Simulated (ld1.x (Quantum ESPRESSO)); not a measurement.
# Pseudopotential generation for Pm: RRKJ, PBE

Do these settings give a usable potential? It is generated, then checked for transferability, scattering, ghosts and hardness.

Method: ld1.x (Quantum ESPRESSO) 7.5, PBE, scalar-relativistic.

### Step 1. Settings

The settings as typed:

- element: promethium (Pm, Z = 61)
- type: norm-conserving RRKJ (Kleinman–Bylander form)
- frozen core: [Xe]
- valence charge: 7
- reference configuration: 4f5 5d0 6s2 6p0
- partial waves: 6p (bound, empty): rc 4.15 bohr; 5d (bound, empty): rc 2.70 bohr; 4f (bound): rc 0.90 bohr; 6s (bound): rc 3.20 bohr
- local potential: the s channel
- core correction: not asked for

### Step 2. Generation

File Pm.in:

```
 &input
   title='Pm', zed=61., rel=1, dft='PBE', iswitch=3,
   config='[Xe] 4f5 5d0 6s2 6p0',
   nld=4, rlderiv=4.50, eminld=-2.0, emaxld=5.0, deld=0.02
 /
 &inputp
   pseudotype=2, tm=.false., rho0=0.02, lloc=0,
   nlcc=.false.,
   file_pseudopw='Pm.UPF', file_wfcaegen='ae.wfc', file_wfcncgen='nc.wfc', file_beta='beta', file_chi='chi'
 /
4
6P  2  1   0.00   0.00  4.15  4.15  0.0
5D  3  2   0.00   0.00  2.70  2.70  0.0
4F  4  3   5.00   0.00  0.90  0.90  0.0
6S  1  0   2.00   0.00  3.20  3.20  0.0
 &test
   configts(1)='4f5 5d0 6s2 6p0'
 /
```

On the command line:

```console
ld1.x < Pm.in > Pm.out
```

The output, Pm.out (without the banner and most projector matrices):

```text
     Program LD1 v.7.5
     --------------------------- All-electron run ----------------------------

     Pm
     scalar relativistic calculation

     atomic number is 61.00
     dft =PBE   lsd =0 sic =0 latt =0  beta=0.20 tr2=1.0E-14
     Exchange-correlation= PBE
                           (   1   4   3   4   0   0   0)
     mesh =1259 r(mesh) = 100.89962 a.u. xmin = -7.00 dx = 0.01250
     1 Ry =  13.60569312 eV, c = 137.03599908

     n l     nl                  e(Ry)          e(Ha)          e(eV)
     1 0     1S 1( 2.00)     -3309.2406     -1654.6203    -45024.5119
     2 0     2S 1( 2.00)      -538.0379      -269.0189     -7320.3782
     2 1     2P 1( 6.00)      -480.4554      -240.2277     -6536.9290
     3 0     3S 1( 2.00)      -117.3281       -58.6640     -1596.3299
     3 1     3P 1( 6.00)       -99.2502       -49.6251     -1350.3677
     4 0     4S 1( 2.00)       -23.3280       -11.6640      -317.3940
     4 1     4P 1( 6.00)       -17.3969        -8.6985      -236.6970
     3 2     3D 1(10.00)       -74.4846       -37.2423     -1013.4152
     5 0     5S 1( 2.00)        -3.0775        -1.5388       -41.8717
     5 1     5P 1( 6.00)        -1.6663        -0.8331       -22.6710
     4 2     4D 1(10.00)        -9.0225        -4.5113      -122.7576
     4 3     4F 1( 5.00)        -0.1582        -0.0791        -2.1523
     5 2     5D 1( 0.00)        -0.1325        -0.0662        -1.8027
     6 0     6S 1( 2.00)        -0.2603        -0.1302        -3.5419
     6 1     6P 1( 0.00)        -0.0897        -0.0448        -1.2198

     final scf error:  5.3E-15 reached in  32 iterations

     Etot =  -20041.139296 Ry,  -10020.569648 Ha, -272673.591103 eV

     Ekin =   21377.325812 Ry,   10688.662906 Ha,  290853.334783 eV
     Encl =  -48731.525912 Ry,  -24365.762956 Ha, -663026.186974 eV
     Eh   =    7770.315099 Ry,    3885.157549 Ha,  105720.522701 eV
     Exc  =    -457.254295 Ry,    -228.627147 Ha,   -6221.261614 eV

     normalization and overlap integrals

     s(1S/1S) =  1.000000  <r> =   0.0232  <r2> =    0.0007  r(max) =   0.0148
     s(2S/2S) =  1.000000  <r> =   0.0990  <r2> =    0.0116  r(max) =   0.0843
     s(2P/2P) =  1.000000  <r> =   0.0871  <r2> =    0.0093  r(max) =   0.0673
     s(3S/3S) =  1.000000  <r> =   0.2605  <r2> =    0.0775  r(max) =   0.2379
     s(3P/3P) =  1.000000  <r> =   0.2588  <r2> =    0.0776  r(max) =   0.2350
     s(4S/4S) =  1.000000  <r> =   0.5929  <r2> =    0.3966  r(max) =   0.5497
     s(4P/4P) =  1.000000  <r> =   0.6278  <r2> =    0.4481  r(max) =   0.5779
     s(3D/3D) =  1.000000  <r> =   0.2362  <r2> =    0.0657  r(max) =   0.1924
     s(5S/5S) =  1.000000  <r> =   1.4405  <r2> =    2.3351  r(max) =   1.2861
     s(5P/5P) =  1.000000  <r> =   1.6938  <r2> =    3.2647  r(max) =   1.4574
     s(4D/4D) =  1.000000  <r> =   0.6882  <r2> =    0.5498  r(max) =   0.6000
     s(4F/4F) =  1.000000  <r> =   1.0687  <r2> =    1.6306  r(max) =   0.6387
     s(5D/5D) =  1.000000  <r> =   3.3295  <r2> =   13.9176  r(max) =   2.2015
     s(6S/6S) =  1.000000  <r> =   4.3769  <r2> =   21.7639  r(max) =   3.7215
     s(6P/6P) =  1.000000  <r> =   6.1009  <r2> =   42.8032  r(max) =   5.0235

     ------------------------ End of All-electron run ------------------------

     --------------------- Generating NC pseudopotential ---------------------

      Generating local pot.: lloc=0, matching radius rcloc =   3.2000

      Wfc   6P  rcut= 4.113  Estimated cut-off energy=       10.07 Ry
      This function has    0 nodes for 0 < r <    4.113

      Wfc   5D  rcut= 2.689  Estimated cut-off energy=       31.98 Ry
      This function has    0 nodes for 0 < r <    2.689

      Wfc   4F  rcut= 0.895  Estimated cut-off energy=      366.46 Ry
      This function has    0 nodes for 0 < r <    0.895

     ------------------- End of pseudopotential generation -------------------

     [... the all-electron block is printed once more ...]


     Computing logarithmic derivative in   4.51722
     Message from routine compute phi:
     negative determinant

      ld=  -0.161694 f2ae  0.078543 faenor  0.567963
     Computing logarithmic derivative in   4.51722
     Computing the partial wave expansion
       no projector for channel:   0
     R is outside the sphere for l=    1 j= 0.00
     R is outside the sphere for l=    2 j= 0.00
     R is outside the sphere for l=    3 j= 0.00

     ---------------------- Testing the pseudopotential ----------------------

     Pm
     scalar relativistic calculation

     atomic number is 61.00   valence charge is  7.00
     dft =PBE   lsd =0 sic =0 latt =0  beta=0.20 tr2=1.0E-14
     mesh =1259 r(mesh) = 100.89962 xmin = -7.00 dx = 0.01250

     n l     nl             e AE (Ry)        e PS (Ry)    De AE-PS (Ry)
     4 3     4F   1( 5.00)       -0.15819       -0.15819        0.00000
     3 2     5D   1( 0.00)       -0.13249       -0.13249       -0.00000
     1 0     6S   1( 2.00)       -0.26032       -0.26032        0.00000
     2 1     6P   1( 0.00)       -0.08965       -0.08965        0.00000

     eps = 7.1E-15  iter = 14

     Etot =  -20041.139296 Ry,  -10020.569648 Ha, -272673.591103 eV
     Etotps =   -27.574991 Ry,     -13.787495 Ha,    -375.176859 eV

     Ekin =     131.085726 Ry,      65.542863 Ha,    1783.512162 eV
     Encl =     -44.503707 Ry,     -22.251853 Ha,    -605.503774 eV
     Ehrt =      28.196079 Ry,      14.098040 Ha,     383.627198 eV
     Ecxc =      -6.735573 Ry,      -3.367786 Ha,     -91.642138 eV
     Epseu=    -135.617516 Ry,     -67.808758 Ha,   -1845.170307 eV

     ---------------------- End of pseudopotential test ----------------------
```

It took 2.1 s on 1 thread of Neoverse-V1, shared host. (Generation and the later configuration tests together.)

Partial waves on a coarse radial grid (AE all-electron, PS pseudo):

| r (bohr) | 6p AE | 6p PS |
| --- | --- | --- |
| 0.208 | -0.0657 | 0.0007 |
| 0.415 | 0.0886 | 0.0028 |
| 0.622 | 0.0659 | 0.0067 |
| 0.830 | -0.0534 | 0.0129 |
| 1.038 | -0.1444 | 0.0220 |
| 1.245 | -0.1797 | 0.0344 |
| 1.453 | -0.1690 | 0.0508 |
| 1.660 | -0.1281 | 0.0710 |
| 1.868 | -0.0705 | 0.0953 |
| 2.075 | -0.0064 | 0.1231 |
| 2.282 | 0.0583 | 0.1538 |
| 2.490 | 0.1205 | 0.1869 |
| 2.698 | 0.1778 | 0.2213 |
| 2.905 | 0.2292 | 0.2558 |
| 3.113 | 0.2749 | 0.2897 |
| 3.320 | 0.3146 | 0.3219 |
| 3.528 | 0.3488 | 0.3517 |
| 3.735 | 0.3774 | 0.3781 |
| 3.943 | 0.4008 | 0.4008 |
| 4.150 | 0.4191 | 0.4191 |
| 4.358 | 0.4327 | 0.4327 |
| 4.565 | 0.4420 | 0.4420 |
| 4.773 | 0.4474 | 0.4474 |
| 4.980 | 0.4492 | 0.4492 |
| 5.188 | 0.4480 | 0.4480 |
| 5.395 | 0.4442 | 0.4442 |

### Step 3. Testing the new file in other configurations

File Pm.test.in:

```
 &input
   title='Pm', zed=61., rel=1, dft='PBE', iswitch=2,
   config='[Xe] 4f5 5d0 6s2 6p0'
 /
 &test
   file_pseudo='Pm.UPF', nconf=8,
   configts(1)='4f5 5d0 6s2 6p0',
   configts(2)='4f5 5d0 6s1 6p0',
   configts(3)='4f5 5d0 6s0 6p0',
   configts(4)='4f4 5d0 6s0 6p0',
   configts(5)='4f4 5d0 6s2 6p0',
   configts(6)='4f6 5d0 6s0 6p0',
   configts(7)='4f5 5d0 6s0 6p2',
   configts(8)='4f5 5d0 6s0 6p1'
 /
```

On the command line:

```console
ld1.x < Pm.test.in > Pm.test.out
```

Pm.test.out, the pseudopotential blocks, each with the warnings that came before it:

```text
     Warning: n=4, l=3 expected 0 nodes, found 1
     ---------------------- Testing the pseudopotential ----------------------

     Pm
     scalar relativistic calculation

     atomic number is 61.00   valence charge is  7.00
     dft =PBE   lsd =0 sic =0 latt =0  beta=0.20 tr2=1.0E-14
     mesh =1259 r(mesh) = 100.89962 xmin = -7.00 dx = 0.01250

     n l     nl             e AE (Ry)        e PS (Ry)    De AE-PS (Ry)
     4 3     4F   1( 5.00)       -0.15819       -0.15819        0.00000
     3 2     5D   1( 0.00)       -0.13249       -0.13249       -0.00000
     1 0     6S   1( 2.00)       -0.26032       -0.26032        0.00000
     2 1     6P   1( 0.00)       -0.08965       -0.08965       -0.00000

     eps = 7.9E-15  iter = 31

     Etot =  -20041.139296 Ry,  -10020.569648 Ha, -272673.591103 eV
     Etotps =   -27.574990 Ry,     -13.787495 Ha,    -375.176854 eV

     Ekin =     131.085726 Ry,      65.542863 Ha,    1783.512160 eV
     Encl =     -44.503706 Ry,     -22.251853 Ha,    -605.503772 eV
     Ehrt =      28.196079 Ry,      14.098039 Ha,     383.627196 eV
     Ecxc =      -6.735573 Ry,      -3.367786 Ha,     -91.642138 eV
     Epseu=    -135.617516 Ry,     -67.808758 Ha,   -1845.170299 eV

     ---------------------- End of pseudopotential test ----------------------

     ---------------------- Testing the pseudopotential ----------------------

     Pm
     [...]
     n l     nl             e AE (Ry)        e PS (Ry)    De AE-PS (Ry)
     4 3     4F   1( 5.00)       -0.59916       -0.59566       -0.00350
     3 2     5D   1( 0.00)       -0.53395       -0.53020       -0.00376
     1 0     6S   1( 1.00)       -0.61079       -0.60665       -0.00414
     2 1     6P   1( 0.00)       -0.38764       -0.38611       -0.00154

     eps = 3.6E-15  iter = 28

     Etot =  -20040.707645 Ry,  -10020.353822 Ha, -272667.718180 eV
     Etotps =   -27.144099 Ry,     -13.572049 Ha,    -369.314279 eV
     dEtot_ae =       0.431652 Ry
     dEtot_ps =       0.430891 Ry,   Delta E=       0.000761 Ry

     [...]
     ---------------------- End of pseudopotential test ----------------------

     ---------------------- Testing the pseudopotential ----------------------

     Pm
     [...]
     n l     nl             e AE (Ry)        e PS (Ry)    De AE-PS (Ry)
     4 3     4F   1( 5.00)       -1.11651       -1.10611       -0.01040  !
     3 2     5D   1( 0.00)       -0.99993       -0.97196       -0.02797  !
     1 0     6S   1( 0.00)       -0.99884       -0.95238       -0.04646  !
     2 1     6P   1( 0.00)       -0.71435       -0.67554       -0.03881  !

     eps = 2.7E-15  iter = 12

     Etot =  -20039.903542 Ry,  -10019.951771 Ha, -272656.777802 eV
     Etotps =   -26.361286 Ry,     -13.180643 Ha,    -358.663564 eV
     dEtot_ae =       1.235755 Ry
     dEtot_ps =       1.213704 Ry,   Delta E=       0.022050 Ry

     [...]
     ---------------------- End of pseudopotential test ----------------------

     ---------------------- Testing the pseudopotential ----------------------

     Pm
     [...]
     n l     nl             e AE (Ry)        e PS (Ry)    De AE-PS (Ry)
     4 3     4F   1( 4.00)       -2.32653       -2.63115        0.30463  !
     3 2     5D   1( 0.00)       -1.78589       -1.80354        0.01766  !
     1 0     6S   1( 0.00)       -1.59068       -1.55423       -0.03644  !
     2 1     6P   1( 0.00)       -1.22427       -1.15936       -0.06491  !

     eps = 8.9E-15  iter =  9

     Etot =  -20038.198647 Ry,  -10019.099323 Ha, -272633.581524 eV
     Etotps =   -24.515445 Ry,     -12.257722 Ha,    -333.549618 eV
     dEtot_ae =       2.940650 Ry
     dEtot_ps =       3.059545 Ry,   Delta E=      -0.118896 Ry

     [...]
     ---------------------- End of pseudopotential test ----------------------

     ---------------------- Testing the pseudopotential ----------------------

     Pm
     [...]
     n l     nl             e AE (Ry)        e PS (Ry)    De AE-PS (Ry)
     4 3     4F   1( 4.00)       -1.17081       -1.42788        0.25707  !
     3 2     5D   1( 0.00)       -0.73773       -0.77081        0.03308  !
     1 0     6S   1( 2.00)       -0.72188       -0.72535        0.00348
     2 1     6P   1( 0.00)       -0.46059       -0.44876       -0.01183  !

     eps = 9.4E-15  iter = 30

     Etot =  -20040.497911 Ry,  -10020.248956 Ha, -272664.864612 eV
     Etotps =   -26.811383 Ry,     -13.405692 Ha,    -364.787450 eV
     dEtot_ae =       0.641385 Ry
     dEtot_ps =       0.763607 Ry,   Delta E=      -0.122222 Ry

     [...]
     ---------------------- End of pseudopotential test ----------------------

     BEWARE! Errors in PS-KS equations
     Warning: n=1, l=0 expected 0 nodes, found 1
     Warning: n=2, l=1 expected 0 nodes, found 2
     Warning: n=3, l=2 expected 0 nodes, found 1
     ---------------------- Testing the pseudopotential ----------------------

     Pm
     [...]
     n l     nl             e AE (Ry)        e PS (Ry)    De AE-PS (Ry)
     4 3     4F   1( 6.00)       -0.23252       -0.07895       -0.15357  !
     3 2     5D   1( 0.00)       -0.39225       -0.39225        0.00000
     1 0     6S   1( 0.00)       -0.52305       -0.52305        0.00000
     2 1     6P   1( 0.00)       -0.32756       -0.32756        0.00000

     eps = 1.3E-27  iter =  4

     Etot =  -20040.539892 Ry,  -10020.269946 Ha, -272665.435788 eV
     Etotps =    -0.473721 Ry,      -0.236861 Ha,      -6.445303 eV
     dEtot_ae =       0.599405 Ry
     dEtot_ps =      27.101269 Ry,   Delta E=     -26.501865 Ry

     [...]
     ---------------------- End of pseudopotential test ----------------------

     ---------------------- Testing the pseudopotential ----------------------

     Pm
     [...]
     n l     nl             e AE (Ry)        e PS (Ry)    De AE-PS (Ry)
     4 3     4F   1( 5.00)       -0.33170       -0.34504        0.01334  !
     3 2     5D   1( 0.00)       -0.26395       -0.26137       -0.00258
     1 0     6S   1( 0.00)       -0.35318       -0.34708       -0.00610  !
     2 1     6P   1( 2.00)       -0.16492       -0.16345       -0.00147

     eps = 5.5E-16  iter = 14

     Etot =  -20040.780176 Ry,  -10020.390088 Ha, -272668.705022 eV
     Etotps =   -27.219565 Ry,     -13.609783 Ha,    -370.341050 eV
     dEtot_ae =       0.359120 Ry
     dEtot_ps =       0.355425 Ry,   Delta E=       0.003695 Ry

     [...]
     ---------------------- End of pseudopotential test ----------------------

     ---------------------- Testing the pseudopotential ----------------------

     Pm
     [...]
     n l     nl             e AE (Ry)        e PS (Ry)    De AE-PS (Ry)
     4 3     4F   1( 5.00)       -0.68505       -0.69050        0.00545  !
     3 2     5D   1( 0.00)       -0.60081       -0.59146       -0.00935  !
     1 0     6S   1( 0.00)       -0.66019       -0.64651       -0.01368  !
     2 1     6P   1( 1.00)       -0.43491       -0.43015       -0.00476

     eps = 1.2E-16  iter = 14

     Etot =  -20040.483290 Ry,  -10020.241645 Ha, -272664.665682 eV
     Etotps =   -26.925490 Ry,     -13.462745 Ha,    -366.339953 eV
     dEtot_ae =       0.656006 Ry
     dEtot_ps =       0.649500 Ry,   Delta E=       0.006506 Ry

     [...]
     ---------------------- End of pseudopotential test ----------------------
```

1 test gave no usable energy difference (4f6 5d0 6s0 6p0).

Energies count from the reference configuration 4f5 5d0 6s2 6p0; the error is all-electron less pseudo.

```tsv
valence configuration	charge	ΔE all-electron (eV)	error AE − PS (meV)
4f5 5d0 6s1 6p0	+1	5.873	+10
4f5 5d0 6s0 6p0	+2	16.813	+300
4f4 5d0 6s0 6p0	+3	40.010	-1618
4f4 5d0 6s2 6p0	+1	8.726	-1663
4f5 5d0 6s0 6p2	0	4.886	+50
4f5 5d0 6s0 6p1	+1	8.925	+89
```

### Step 4. Does it scatter like the atom?

Taken from the files of the generation run. The phase is arctan(r·u′/u) with u = r·R, unwrapped, with energies in Ry. A pole is an energy at which the radial function vanishes at the test radius. The pseudo phase is shifted by a multiple of π to meet the all-electron one at the reference energy. Levels narrower than the energy grid can be missing from the poles. The last column is the largest difference on the grid between −1 and +1 Ry.

| channel | radius (bohr) | reference (Ry) | poles AE | poles PS | window around the reference with phases within 0.05 rad (Ry) | largest difference near zero (rad) |
| --- | --- | --- | --- | --- | --- | --- |
| s | 4.52 | -0.26 | 0.28, 3.15 | 0.27, 2.19, 4.53 | below 0.8 | 0.065 |
| p | 4.52 | -0.09 | -1.67, 0.86, 3.93 | 0.77, 3.09 | -1.6 to 1.1 | 0.030 |
| d | 4.52 | -0.13 | 0.03, 2.00 | 0.04, 2.33 | below 0.5 | 0.496 |
| f | 4.52 | -0.16 | -0.14, 1.48, 3.84 | -0.14, 1.97 | below 0.3 | 0.519 |

Phases (rad) along the scan:

| E (Ry) | f AE | f PS | p AE | p PS |
| --- | --- | --- | --- | --- |
| -2.00 | 1.424 | 1.424 | 1.396 | -1.740 |
| -1.52 | 1.406 | 1.406 | -1.754 | -1.770 |
| -1.04 | 1.378 | 1.379 | -1.817 | -1.823 |
| -0.56 | 1.331 | 1.333 | -1.947 | -1.951 |
| -0.08 | -1.860 | -1.851 | -2.783 | -2.783 |
| 0.40 | -2.250 | -2.150 | -4.499 | -4.515 |
| 0.88 | -4.260 | -3.853 | -4.719 | -4.748 |
| 1.36 | -4.671 | -4.542 | -4.838 | -4.934 |
| 1.84 | -4.830 | -4.688 | -5.060 | -6.508 |
| 2.32 | -5.233 | -4.770 | -6.944 | -7.679 |
| 2.80 | -7.521 | -4.860 | -7.662 | -7.810 |
| 3.28 | -7.765 | -5.082 | -7.781 | -7.879 |
| 3.76 | -7.844 | -6.941 | -7.838 | -7.956 |
| 4.24 | -7.903 | -7.644 | -7.881 | -8.203 |
| 4.72 | -7.984 | -7.762 | -7.927 | -10.642 |

### Step 5. Cutoff and ghost test in a Bessel basis

A separate test, outside the generator: the pseudo-atom's Hamiltonian at the reference potential is diagonalised in spherical Bessel functions j_l(qr) that vanish at 20 bohr, with q² up to the cutoff.

All-electron valence levels (Ry): 6p -0.0896, 5d -0.1325, 4f -0.1582, 6s -0.2603. The lowest levels of each channel (Ry) by cutoff; the last column sums, over occupied levels, occupation times the distance from the level at 400 Ry. A positive value at high cutoff is not a bound level.

| cutoff (Ry) | p #1 | d #1 | f #1 | s #1 | Σ f·Δε (mRy) |
| --- | --- | --- | --- | --- | --- |
| 8 | -0.0896 | -0.1068 | 0.0903 | -0.2601 | 1243.5 |
| 25 | -0.0896 | -0.1325 | 0.0903 | -0.2603 | 1243.0 |
| 50 | -0.0896 | -0.1325 | 0.0903 | -0.2603 | 1242.9 |
| 100 | -0.0896 | -0.1325 | 0.0903 | -0.2603 | 1242.8 |
| 180 | -0.0896 | -0.1325 | 0.0178 | -0.2603 | 880.4 |
| 260 | -0.0896 | -0.1325 | -0.1576 | -0.2603 | 3.6 |
| 400 | -0.0896 | -0.1325 | -0.1583 | -0.2603 | 0.0 |

The sum stays within 10 mRy from 260 Ry and within 1 mRy only somewhere over 300 Ry. The sum leaves out empty levels, which can need more. Ghost test: no level below the all-electron spectrum of its channel (p, d, f, s tested).

### Step 6. Outcome

```
                                                quantity                                             value
               cutoffs for 10 and 1 mRy, occupied levels                            260 Ry and over 300 Ry
                                            bound ghosts                                        none found
                            largest test error (AE − PS)  -1663 meV, for 4f4 5d0 6s2 6p0 (1 test unsolved)
largest phase difference near zero energy, channels read                                         0.519 rad
```

What this shows: By total energies transferability is poor: the largest error is 1663 meV on 8.7 eV, for 4f4 5d0 6s2 6p0. Of the tests 1 gave no usable energy difference, which is a warning in itself. By its cutoff, 260 Ry for the looser tolerance, it is very hard. The tighter tolerance needs over 300 Ry, and converged work needs a cutoff nearer that. The slowest occupied level is 4f: taken alone it needs 260 Ry to come within 1 mRy, against 8 Ry for 6s. The Bessel-basis test finds no level below the valence levels. Near zero energy the largest phase difference among the channels read is 0.52 rad, in the f channel.
